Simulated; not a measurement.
# B2Ru: which structure is lowest, part 3 of 3

Aim: relax 2 candidate structures of B2Ru by the same steps and rank them by energy.

DFT PBE, scalar-relativistic, plane waves, PAW. The steps go on from the part before.

## Step 8: Relaxing cell and atoms (candidate B)

Contents of input.yaml:

```yaml
crystal:
  lattice:
    - [3.411570422, 0.0, 0.0]
    - [0.0, 3.411570422, 0.0]
    - [0.0, 0.0, 2.6757662769]
  atoms:
    - { symbol: B, position: [0.0, 0.5, 0.5] }
    - { symbol: B, position: [0.5, 0.0, 0.5] }
    - { symbol: Ru, position: [0.0, 0.0, 0.0] }
basis:
  ecutwfc: 420
kpoints:
  mp_grid: { grid: [14, 14, 18] }
hamiltonian:
  xc: pbe
scf:
  occupations: { method: gaussian, width: 0.1 }
output:
  forces: true
  stress: true
  eigenvalues: true
  write_density: true
  write_potential: true
  elf: true
  volumetric_format: npy
relax:
  adjacent_minimum: "off"
  f_tol: 0.01
  max_steps: 80
  cell: { stress_tol: 0.05 }
```

The run is started by

```sh
dft run input.yaml --threads 1 --pin off --max-ram 2560MiB --backend cpu --events-out ev --progress --plain --runs-dir out
```

The log of the run, shortened:

```text
Warning: RAYON_NUM_THREADS=1 ignored (pool sized by the plan → 1); use --threads N
[...]
Pseudopotentials: kind: paw
Pseudopotential: B, paw, valence charge 3, recommended cutoff 420 eV (normal), B.paw
Pseudopotential: Ru, paw, valence charge 16, recommended cutoff 420 eV (normal), Ru.paw
Functional definition: PBE
[...]
Crystal: 3 atoms, lattice volume = 31.143 Å³
[...]
  F+E_penalty+E_count = -6189.16126432 eV   max|allowed force component| = 2.630e-31 eV/Å   (the final SCF, on the basis selected at the relaxed cell)
  cell:  # Å, volume = 31.1178 Å³
    - [3.404650721957565, -3.263091358660375e-36, 0.0]
    - [-3.263091358660375e-36, 3.404650721957565, 0.0]
    - [0.0, 0.0, 2.6845019530445424]
  atoms:
    - { symbol: B, position: [-7.488460561483626e-37, 0.5, 0.5] }
    - { symbol: B, position: [0.5, -3.6753180669858256e-38, 0.5] }
    - { symbol: Ru, position: [-2.526781171052757e-37, 7.350636133971655e-38, 0.0] }
```

It took 38 s on 1 thread of Arm Neoverse V2, shared host; peak memory 0.44 GiB.

The steps of the relaxation:

```csv
step,E - E(step 1) (eV/cell),largest force component (eV/Å),pressure (GPa),volume (Å³)
1,0.0000,0.0000,0.13,31.14
2,-0.0004,0.0000,-0.17,31.13
3,-0.0005,0.0000,-0.04,31.12
4,-0.0004,0.0000,-0.04,31.12
```

Step 1 is the start. Step 4 repeats the geometry before it on a plane-wave basis chosen anew for that cell, so its energy need not be comparable with the rows above.

|  | before | after | change |
| --- | --- | --- | --- |
| a (Å) | 3.412 | 3.405 | -0.2 % |
| b (Å) | 3.412 | 3.405 | -0.2 % |
| c (Å) | 2.676 | 2.685 | +0.3 % |
| volume (Å³/atom) | 10.38 | 10.37 | -0.1 % |
| shortest distance (Å) | 2.168 | 2.168 | 0.0 % |
| space group (0.01 Å) | P4/mmm | P4/mmm | same |

The run keeps the 16 symmetry operations of the start, so it could not have lowered the symmetry.

Density in a lattice plane of the grid's cell (edges 3.40 and 2.68 Å, at 0.000 of the third edge), which holds B and Ru.

Ten even steps from '0' (0.23 e/Å³) to '9' (10.09 e/Å³):
```
998642100000000000124689
887531000000000000013578
654321000000000000012345
332110000000000000001123
111000000000000000000011
000000000000000000000000
000000000000000000000000
000000000000000000000000
000000000000000000000000
000000000000000000000000
111000000000000000000011
332110000000000000001123
654321000000000000012345
887531000000000000013578
998642100000000000124689
999752100000000000125799
```
Columns run along the first of these edges and rows up along the second, over one cell in 24 and 16 even steps from the bottom left corner. Atoms in the plane (fractional): B at (0.50, 0.50), Ru at (1.00, 0.00).

ELF in the same plane.

Ten even steps from ' ' (0.01) to '@' (0.71):
```
==++##%%@@##++==--==++++**++++==--==++##@@%%##++
##%%%%@@%%**++====++**######**++====++**%%@@%%%%
@@@@%%%%**++==++**##%%%%%%%%%%##**++==++**%%%%@@
%%%%##**======**%%@@@@@@%%@@@@@@%%**======**##%%
++++==----==++%%@@@@%%##**##%%@@@@%%++==----==++
----::----++##@@@@%%++--::--++%%@@@@##++----::--
::::----==**%%@@@@**--      --**@@@@%%**==----::
------==++##%%@@@@++::      ::++@@@@%%##++==----
::::----==**%%@@@@**--      --**@@@@%%**==----::
----::----++##@@@@%%++--::--++%%@@@@##++----::--
++++==----==++%%@@@@%%##**##%%@@@@%%++==----==++
%%%%##**======**%%@@@@@@%%@@@@@@%%**======**##%%
@@@@%%%%**++==++**##%%%%%%%%%%##**++==++**%%%%@@
##%%%%@@%%**++====++**######**++====++**%%@@%%%%
==++##%%@@##++==--==++++**++++==--==++##@@%%##++
..--**%%@@##++==----==++++++==----==++##@@%%**--
```
Columns run along the first of these edges and rows up along the second, over one cell in 24 and 16 even steps from the bottom left corner. Atoms in the plane (fractional): B at (0.50, 0.50), Ru at (1.00, 0.00).

Both are smooth fields of the valence electrons: close to the nuclei they are not physical.

Maxima of ELF outside the ion cores: 0.72 in the shell around B, 0.7 Å from B; 0.69 beside B, off the lines to its neighbours, 0.8 Å from B.

## Step 9: Ranking

This closing draws on all 3 parts.

Formation energies count from the elements, computed with the same settings in runs not shown here.

Rows marked E are candidates relaxed earlier by the same steps.

| candidate | start | space group at the end | atoms | volume (Å³/atom) | energy above the lowest (meV/atom) | gap on the mesh (eV) | formation energy (eV/atom) |
| --- | --- | --- | --- | --- | --- | --- | --- |
| E2 | TbCd2 type (P6/mmm, No. 191) | P6/mmm | 3 | 8.63 | 0.0 | 0.00 | +0.150 |
| B | Hg2Rh type (P4/mmm, No. 123) | P4/mmm | 3 | 10.37 | 303.4 | 0.00 | +0.453 |
| A | fluorite type (Fm-3m, No. 225) | Fm-3m | 3 | 10.28 | 444.3 | 0.00 | +0.594 |
| E1 | anatase type (I4_1/amd, No. 141) | I4_1/amd | 6 | 11.29 | 613.4 | 0.00 | +0.763 |

In words: E2 (P6/mmm) is lowest, 303 meV/atom under B. Other structures, not tried here, may lie lower. The lowest formation energy here, +0.15 eV/atom, is positive, so the elements lie lower than the structures tried; another structure of the compound can lie lower.
